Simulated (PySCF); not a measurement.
# IrCl₆ (-3): ligand-field states

What do calculations give for the ligand-field states of IrCl₆ (-3)?

Programs: PySCF 2.14.0, with routines of our own; each step states its level. All values are computed. Atoms count from 0.

## 1. The system as given

7 atoms, charge -3, states of the metal's open shell are computed; geometry from: model geometry, bond lengths from ionic radii.

## 2. Ligand-field states: state-averaged CASSCF in water

What the job is given:

```
{"job": {"kind": "lf", "basis": {"metal": "x2c-TZVPall", "ligand": "x2c-SVPall"}, "nevpt": true, "solvent": "water"}, "charge": -3, "metal": "Ir", "open_shell": "d6"}
Ir     0.000000     0.000000     0.000000
Cl     0.000000     0.000000     2.390000
Cl     0.000000     0.000000    -2.390000
Cl     2.390000     0.000000     0.000000
Cl    -2.390000     0.000000     0.000000
Cl     0.000000     2.390000     0.000000
Cl    -0.000000    -2.390000     0.000000
```

With the program's defaults for keys left out, this is: state-averaged CASSCF of the metal d shell, SC-NEVPT2 on the averaged canonical orbitals, state-interaction spin-orbit coupling.

Command:

```bash
$ OMP_NUM_THREADS=1 python lf_run.py task.json out
```

This one command runs all jobs of the session in turn.

The program printed:

```text
basis functions 189, electrons 182, active (6e, 5o)
stage 1: DIIS on the effective Fock matrix, level shift 0.30
cycle   1  E = -20584.2862792539  dE = -2.058e+04  max|g| = 3.467e+00
cycle   2  E = -20589.3773365752  dE = -5.091e+00  max|g| = 1.866e+00
cycle   3  E = -20591.1242480018  dE = -1.747e+00  max|g| = 8.983e-01
cycle   4  E = -20591.5166411080  dE = -3.924e-01  max|g| = 1.056e-01
cycle   5  E = -20591.5264642989  dE = -9.823e-03  max|g| = 4.711e-02
cycle   6  E = -20591.5273666916  dE = -9.024e-04  max|g| = 1.506e-02
cycle   7  E = -20591.5275298221  dE = -1.631e-04  max|g| = 1.172e-02
cycle   8  E = -20591.5275741960  dE = -4.437e-05  max|g| = 5.378e-03
cycle   9  E = -20591.5275835964  dE = -9.400e-06  max|g| = 2.244e-03
cycle  10  E = -20591.5275853598  dE = -1.763e-06  max|g| = 1.150e-03
cycle  11  E = -20591.5275859229  dE = -5.631e-07  max|g| = 4.281e-04
cycle  12  E = -20591.5275860559  dE = -1.330e-07  max|g| = 1.500e-04
cycle  13  E = -20591.5275860762  dE = -2.024e-08  max|g| = 7.490e-05
cycle  14  E = -20591.5275860834  dE = -7.196e-09  max|g| = 3.653e-05
cycle  15  E = -20591.5275860863  dE = -2.929e-09  max|g| = 1.800e-05
cycle  16  E = -20591.5275860875  dE = -1.233e-09  max|g| = 1.478e-05
cycle  17  E = -20591.5275860879  dE = -3.856e-10  max|g| = 1.003e-05
cycle  18  E = -20591.5275860881  dE = -2.146e-10  max|g| = 8.091e-06
converged average energy = -20591.5275860881

 mult deg   label        CASSCF/cm-1   NEVPT2/cm-1
   1   1   1A1g                0.0           0.0
   3   3   3T1g            14201.2       20683.4
   3   3   3T2g            18582.9       24498.4
   1   3   1T1g            19329.0       25448.8
   1   3   1T2g            27617.6       32543.5
   5   3   5T2g            21852.0       34705.8
   3   3   3T1g            34490.9       45607.8
   3   3   3T2g            35214.6       46326.2
   3   3   3T2g            39656.5       49130.1
   3   3   3T1g            38386.9       49360.2
   3   2   3Eg             38534.1       49662.6
   1   3   1T2g            41120.4       51608.1
   1   2   1Eg             41726.7       52177.4
   1   1   1A1g            42793.9       53072.4
   1   3   1T2g            47266.8       56292.9
   1   3   1T1g            46967.2       56600.5
   1   1   1A2g            47581.6       57187.6
   3   3   3T1g            50511.7       58328.3
   5   2   5Eg             43634.1       60022.2
   3   1   3A2g            49383.0       60162.4
   1   2   1Eg             54859.4       63241.4
   1   3   1T2g            57804.1       66246.8
   3   2   3Eg             56802.2       71423.4
   1   2   1Eg             62777.4       73307.6
   3   3   3T1g            59450.3       73789.8
   3   3   3T2g            60086.0       74472.1
   3   1   3A1g            60737.7       75089.9
   3   2   3Eg             63225.3       76318.6
   1   1   1A1g            66493.9       77529.6
   3   1   3A2g            67285.4       78147.9
   1   3   1T2g            66781.8       79010.2
   1   1   1A2g            66277.2       79661.8
   1   3   1T1g            68539.7       81025.7
   1   2   1Eg             77686.2       83281.2
   1   1   1A1g            78693.6       84883.2
   3   3   3T2g            74961.6       85713.6
   3   3   3T1g            75323.3       86423.2
   1   3   1T1g            81155.9       91063.9
   1   3   1T2g            80393.8       92477.3
   3   3   3T1g            86620.5      101799.8
   1   2   1Eg             96233.3      110486.1
   1   3   1T2g           100638.8      110906.6
   1   1   1A1g           116275.4      123098.0

spin-orbit levels / cm-1
      0.00  x1  1A1g 0.88 3T1g 0.11
  18615.01  x2  3T1g 0.67 3T2g 0.24 5T2g 0.06
  19595.39  x3  3T1g 0.83 3T2g 0.05 5T2g 0.05
  19919.71  x3  3T1g 0.36 3T2g 0.36 1T1g 0.17
  24622.05  x1  3T1g 0.70 5T2g 0.13 1A1g 0.11
  25014.73  x3  3T1g 0.53 3T2g 0.26 1T1g 0.12
  26402.20  x2  3T2g 0.68 3T1g 0.27
  27613.94  x3  3T2g 0.83 5T2g 0.08 3T1g 0.05
  28927.46  x1  3T2g 0.95
  28949.74  x3  1T1g 0.63 3T2g 0.28 5T2g 0.04
  33757.16  x3  5T2g 0.56 1T2g 0.29 3T2g 0.05
  34080.52  x3  1T2g 0.57 5T2g 0.29 3T2g 0.03
  36707.25  x3  5T2g 0.90 3T2g 0.06
  36754.94  x2  5T2g 0.88 3T2g 0.05
  39209.06  x3  5T2g 0.89 3T1g 0.05
  39386.37  x3  5T2g 0.84 3T1g 0.08 3T1g 0.04
  39594.14  x1  5T2g 0.78 3T1g 0.10 3T1g 0.09
  43884.99  x2  3T1g 0.46 3T2g 0.19 3T2g 0.15
  46287.62  x3  3T2g 0.58 3T1g 0.29
  46455.41  x1  3T1g 0.67 1A1g 0.14 5Eg 0.07
  46867.82  x3  3T1g 0.51 3T2g 0.35 3T2g 0.04
  47585.67  x1  3T2g 0.73 3T2g 0.23
  47805.30  x3  3T1g 0.55 3T2g 0.13 3T2g 0.11
  48162.79  x2  3T1g 0.41 3T2g 0.35 3T2g 0.16
  48831.30  x3  3T2g 0.35 3T1g 0.18 3T1g 0.16
  49388.98  x3  3T1g 0.26 1T2g 0.24 3T2g 0.22
```

Run time: 34 s. Hardware: 1 thread of Arm Neoverse V2, shared host; peak memory 0.6 GiB.

Warnings kept with the result: strongly covalent, metal-shell active space is small for this complex.

From this job:

| quantity | value |
| --- | --- |
| spin-orbit constant ζ | 3588 cm⁻¹ |

Powder susceptibility:

| T (K) | χT (cm³ K/mol) | μ(eff) |
| --- | --- | --- |
| 2 | 0.000 | 0.04 |
| 5 | 0.000 | 0.06 |
| 10 | 0.001 | 0.08 |
| 20 | 0.002 | 0.11 |
| 30 | 0.002 | 0.14 |
| 50 | 0.004 | 0.17 |
| 75 | 0.006 | 0.21 |
| 100 | 0.008 | 0.25 |
| 150 | 0.011 | 0.30 |
| 200 | 0.015 | 0.35 |
| 250 | 0.019 | 0.39 |
| 300 | 0.023 | 0.43 |

## 3. Ligand-field states: state-averaged CASSCF (bond length × 0.92) in water

What the job is given:

```
{"job": {"kind": "lf", "basis": {"metal": "x2c-TZVPall", "ligand": "x2c-SVPall"}, "nevpt": true, "solvent": "water", "reuse": true}, "charge": -3, "metal": "Ir", "open_shell": "d6"}
Ir     0.000000     0.000000     0.000000
Cl     0.000000     0.000000     2.198800
Cl     0.000000     0.000000    -2.198800
Cl     2.198800     0.000000     0.000000
Cl    -2.198800     0.000000     0.000000
Cl     0.000000     2.198800     0.000000
Cl    -0.000000    -2.198800     0.000000
```

Method: state-averaged CASSCF of the metal d shell, SC-NEVPT2 on the averaged canonical orbitals, state-interaction spin-orbit coupling.

The program printed:

```text
basis functions 189, electrons 182, active (6e, 5o)
start from the orbitals of the previous structure
stage 1: DIIS on the effective Fock matrix, level shift 0.30
cycle   1  E = -20585.0874383388  dE = -2.059e+04  max|g| = 1.162e+02
cycle   2  E = -20590.1361100066  dE = -5.049e+00  max|g| = 7.317e-01
cycle   3  E = -20590.8664796696  dE = -7.304e-01  max|g| = 4.552e-01
cycle   4  E = -20591.2642593127  dE = -3.978e-01  max|g| = 1.200e-01
cycle   5  E = -20591.2993559749  dE = -3.510e-02  max|g| = 3.743e-02
cycle   6  E = -20591.3014610600  dE = -2.105e-03  max|g| = 2.343e-02
cycle   7  E = -20591.3021975058  dE = -7.364e-04  max|g| = 1.416e-02
cycle   8  E = -20591.3024617910  dE = -2.643e-04  max|g| = 7.664e-03
cycle   9  E = -20591.3025371876  dE = -7.540e-05  max|g| = 3.901e-03
cycle  10  E = -20591.3025572572  dE = -2.007e-05  max|g| = 1.873e-03
cycle  11  E = -20591.3025613574  dE = -4.100e-06  max|g| = 9.163e-04
cycle  12  E = -20591.3025623083  dE = -9.509e-07  max|g| = 4.533e-04
cycle  13  E = -20591.3025625553  dE = -2.470e-07  max|g| = 2.113e-04
cycle  14  E = -20591.3025626158  dE = -6.051e-08  max|g| = 1.008e-04
cycle  15  E = -20591.3025626309  dE = -1.514e-08  max|g| = 4.804e-05
cycle  16  E = -20591.3025626347  dE = -3.736e-09  max|g| = 2.723e-05
cycle  17  E = -20591.3025626356  dE = -9.240e-10  max|g| = 1.386e-05
cycle  18  E = -20591.3025626358  dE = -2.110e-10  max|g| = 7.730e-06
converged average energy = -20591.3025626358

 mult deg   label        CASSCF/cm-1   NEVPT2/cm-1
   1   1   1A1g                0.0           0.0
   3   3   3T1g            26276.3       31777.1
   3   3   3T2g            30852.4       35316.5
   1   3   1T1g            30664.0       35814.7
   1   3   1T2g            38885.9       42167.9
   5   3   5T2g            46479.0       57672.4
   3   3   3T1g            57891.1       67269.4
   3   3   3T2g            58251.0       67740.4
   3   3   3T2g            62379.5       70175.8
   3   3   3T1g            61401.4       70563.1
   3   2   3Eg             61499.9       70803.6
   1   3   1T2g            63351.9       72344.2
   1   2   1Eg             64337.2       73058.3
   1   1   1A1g            65294.1       73830.1
   1   3   1T2g            69020.5       76379.2
   1   3   1T1g            69632.5       77054.1
   1   1   1A2g            70228.4       77530.0
   3   3   3T1g            73355.9       78396.9
   3   1   3A2g            72920.7       80510.5
   1   2   1Eg             77039.7       82888.8
   1   3   1T2g            80732.9       85535.6
   1   2   1Eg             88698.6       93114.2
   5   2   5Eg             79596.4       93520.1
   1   1   1A1g            93647.5       97828.7
   3   2   3Eg             91105.8      103376.7
   3   3   3T1g            93425.9      105716.5
   3   3   3T2g            94060.3      106138.0
   3   1   3A1g            94776.2      106697.0
   3   2   3Eg             96788.4      107663.6
   3   1   3A2g            98642.2      108579.3
   1   3   1T2g            99282.7      110375.6
   1   1   1A2g            99312.1      110669.8
   1   3   1T1g           101158.9      111696.3
   1   2   1Eg            105075.5      112414.7
   1   1   1A1g           106419.9      113312.3
   3   3   3T2g           107454.9      115826.1
   3   3   3T1g           108078.9      116308.2
   1   3   1T1g           112968.7      120460.7
   1   3   1T2g           113851.0      121777.8
   3   3   3T1g           130395.9      143466.5
   1   3   1T2g           141050.6      150921.6
   1   2   1Eg            139402.3      151012.1
   1   1   1A1g           155372.8      161158.9

spin-orbit levels / cm-1
      0.00  x1  1A1g 0.95 3T1g 0.05
  29687.68  x2  3T1g 0.72 3T2g 0.24
  30445.42  x3  3T1g 0.86 3T2g 0.06 1T2g 0.04
  30973.68  x3  3T1g 0.40 3T2g 0.36 1T1g 0.20
  34993.69  x1  3T1g 0.87 1A1g 0.05 5T2g 0.04
  35514.19  x3  3T1g 0.56 3T2g 0.26 1T1g 0.14
  36724.93  x2  3T2g 0.73 3T1g 0.25
  37865.35  x3  3T2g 0.90 3T1g 0.07
  38688.11  x3  1T1g 0.63 3T2g 0.34
  38689.70  x1  3T2g 0.98
  43378.45  x3  1T2g 0.92 3T1g 0.04
  55718.81  x3  5T2g 0.93 3A2g 0.04
  58365.22  x3  5T2g 0.96
  58396.77  x2  5T2g 0.94
  60789.99  x3  5T2g 0.92
  60816.06  x3  5T2g 0.90 3T1g 0.04
  60839.53  x1  5T2g 0.88 3T1g 0.06 3T1g 0.03
  65003.03  x2  3T1g 0.50 3T2g 0.19 3T2g 0.17
  66977.40  x3  3T2g 0.67 3T1g 0.20 1T2g 0.03
  67486.36  x1  3T1g 0.69 1A1g 0.15 3T1g 0.06
  67778.99  x3  3T1g 0.50 3T2g 0.37 3T2g 0.05
  67892.27  x1  3T2g 0.87 3T2g 0.11
  68350.68  x3  3T1g 0.68 3T2g 0.09 3T2g 0.09
  68856.26  x2  3T1g 0.41 3T2g 0.38 3T2g 0.17
  69448.14  x3  3T2g 0.32 3T1g 0.23 3T1g 0.16
  70215.52  x3  3T1g 0.31 1T2g 0.25 3T2g 0.23
```

Wall time 25 s (1 thread of Arm Neoverse V2, shared host); peak memory 0.62 GiB.

Warnings kept with the result: an active orbital is not mainly the metal shell.

An active orbital is only 64 % metal, under the run's own bar for a metal shell, so levels, ζ, ground spin and magnetism of this run may not be those of the metal's shell and are not read here.

## 4. Ligand-field states: state-averaged CASSCF (bond length × 0.95) in water

What the job is given:

```
{"job": {"kind": "lf", "basis": {"metal": "x2c-TZVPall", "ligand": "x2c-SVPall"}, "nevpt": true, "solvent": "water", "reuse": true}, "charge": -3, "metal": "Ir", "open_shell": "d6"}
Ir     0.000000     0.000000     0.000000
Cl     0.000000     0.000000     2.270500
Cl     0.000000     0.000000    -2.270500
Cl     2.270500     0.000000     0.000000
Cl    -2.270500     0.000000     0.000000
Cl     0.000000     2.270500     0.000000
Cl    -0.000000    -2.270500     0.000000
```

Method: state-averaged CASSCF of the metal d shell, SC-NEVPT2 on the averaged canonical orbitals, state-interaction spin-orbit coupling.

The program printed:

```text
basis functions 189, electrons 182, active (6e, 5o)
start from the orbitals of the previous structure
stage 1: DIIS on the effective Fock matrix, level shift 0.30
cycle   1  E = -20590.1421831000  dE = -2.059e+04  max|g| = 5.125e+01
cycle   2  E = -20591.3777337877  dE = -1.236e+00  max|g| = 2.355e-01
cycle   3  E = -20591.4085366289  dE = -3.080e-02  max|g| = 5.488e-02
cycle   4  E = -20591.4115841634  dE = -3.048e-03  max|g| = 3.246e-02
cycle   5  E = -20591.4126553080  dE = -1.071e-03  max|g| = 1.398e-02
cycle   6  E = -20591.4128898847  dE = -2.346e-04  max|g| = 8.761e-03
cycle   7  E = -20591.4129842045  dE = -9.432e-05  max|g| = 5.189e-03
cycle   8  E = -20591.4130146512  dE = -3.045e-05  max|g| = 2.614e-03
cycle   9  E = -20591.4130237585  dE = -9.107e-06  max|g| = 1.334e-03
cycle  10  E = -20591.4130258353  dE = -2.077e-06  max|g| = 6.703e-04
cycle  11  E = -20591.4130262712  dE = -4.359e-07  max|g| = 3.291e-04
cycle  12  E = -20591.4130263724  dE = -1.012e-07  max|g| = 1.559e-04
cycle  13  E = -20591.4130263974  dE = -2.499e-08  max|g| = 7.312e-05
cycle  14  E = -20591.4130264039  dE = -6.541e-09  max|g| = 3.567e-05
cycle  15  E = -20591.4130264055  dE = -1.593e-09  max|g| = 1.672e-05
cycle  16  E = -20591.4130264059  dE = -3.856e-10  max|g| = 9.320e-06
converged average energy = -20591.4130264059

 mult deg   label        CASSCF/cm-1   NEVPT2/cm-1
   1   1   1A1g                0.0           0.0
   3   3   3T1g            21153.2       27104.3
   3   3   3T2g            25685.0       30771.4
   1   3   1T1g            25844.8       31442.2
   1   3   1T2g            34183.5       38122.1
   5   3   5T2g            36004.9       47995.1
   3   3   3T1g            47950.5       58155.5
   3   3   3T2g            48461.9       58728.3
   3   3   3T2g            52707.7       61314.7
   3   3   3T1g            51659.4       61663.3
   3   2   3Eg             51747.0       61904.6
   1   3   1T2g            53886.7       63629.6
   1   2   1Eg             54737.6       64281.9
   1   1   1A1g            55744.3       65104.7
   1   3   1T2g            59792.3       67933.8
   1   3   1T1g            60071.1       68479.8
   1   1   1A2g            60650.4       68976.7
   3   3   3T1g            63739.7       69926.3
   3   1   3A2g            63202.0       72076.8
   1   2   1Eg             67720.4       74640.8
   1   3   1T2g            71207.0       77396.7
   5   2   5Eg             64323.7       79438.8
   1   2   1Eg             78299.3       85385.9
   3   2   3Eg             76540.3       89956.2
   1   1   1A1g            82946.7       90282.1
   3   3   3T1g            78966.6       92346.4
   3   3   3T2g            79633.4       92841.0
   3   1   3A1g            80340.7       93429.3
   3   2   3Eg             82546.9       94506.3
   3   1   3A2g            85078.8       95689.6
   1   3   1T2g            85335.1       97301.5
   1   1   1A2g            85255.5       97660.7
   1   3   1T1g            87282.6       98813.7
   1   2   1Eg             92831.5       99640.8
   1   1   1A1g            94095.9      100531.7
   3   3   3T2g            93631.1      103173.3
   3   3   3T1g            94224.4      103738.6
   1   3   1T1g            99448.9      108122.1
   1   3   1T2g            99908.4      109557.5
   3   3   3T1g           111699.7      126002.2
   1   2   1Eg            121029.3      134007.8
   1   3   1T2g           123571.2      134030.9
   1   1   1A1g           138546.4      145122.3

spin-orbit levels / cm-1
      0.00  x1  1A1g 0.93 3T1g 0.07
  25010.75  x2  3T1g 0.71 3T2g 0.24
  25847.63  x3  3T1g 0.85 3T2g 0.06 1T2g 0.04
  26327.27  x3  3T1g 0.39 3T2g 0.36 1T1g 0.19
  30619.81  x1  3T1g 0.82 1A1g 0.07 5T2g 0.06
  31087.61  x3  3T1g 0.56 3T2g 0.26 1T1g 0.14
  32357.09  x2  3T2g 0.71 3T1g 0.25
  33584.97  x3  3T2g 0.90 3T1g 0.06
  34531.37  x1  3T2g 0.97
  34557.53  x3  1T1g 0.63 3T2g 0.32
  39421.35  x3  1T2g 0.90 3T1g 0.04
  46347.13  x3  5T2g 0.91 3A2g 0.04
  49098.77  x3  5T2g 0.94
  49143.69  x2  5T2g 0.93
  51589.16  x3  5T2g 0.92
  51653.19  x3  5T2g 0.89 3T1g 0.04 3T1g 0.04
  51720.09  x1  5T2g 0.85 3T1g 0.07 3T1g 0.05
  56072.31  x2  3T1g 0.49 3T2g 0.18 3T2g 0.17
  58205.83  x3  3T2g 0.64 3T1g 0.23
  58617.33  x1  3T1g 0.69 1A1g 0.15 3T1g 0.06
  58932.97  x3  3T1g 0.51 3T2g 0.37 3T2g 0.05
  59257.88  x1  3T2g 0.83 3T2g 0.15
  59625.62  x3  3T1g 0.64 3T2g 0.11 3T2g 0.10
  60123.35  x2  3T1g 0.41 3T2g 0.37 3T2g 0.17
  60733.51  x3  3T2g 0.33 3T1g 0.22 3T1g 0.16
  61450.92  x3  3T1g 0.29 1T2g 0.25 3T2g 0.23
```

Run time: 24 s. Hardware: 1 thread of Arm Neoverse V2, shared host; peak memory 0.62 GiB.

Warnings kept with the result: strongly covalent, metal-shell active space is small for this complex.

Key values:

| quantity | value |
| --- | --- |
| spin-orbit constant ζ | 3482 cm⁻¹ |

Powder susceptibility:

| T (K) | χT (cm³ K/mol) | μ(eff) |
| --- | --- | --- |
| 2 | 0.000 | 0.03 |
| 20 | 0.001 | 0.09 |
| 100 | 0.005 | 0.19 |
| 300 | 0.014 | 0.33 |

[end of part 1 of 3]
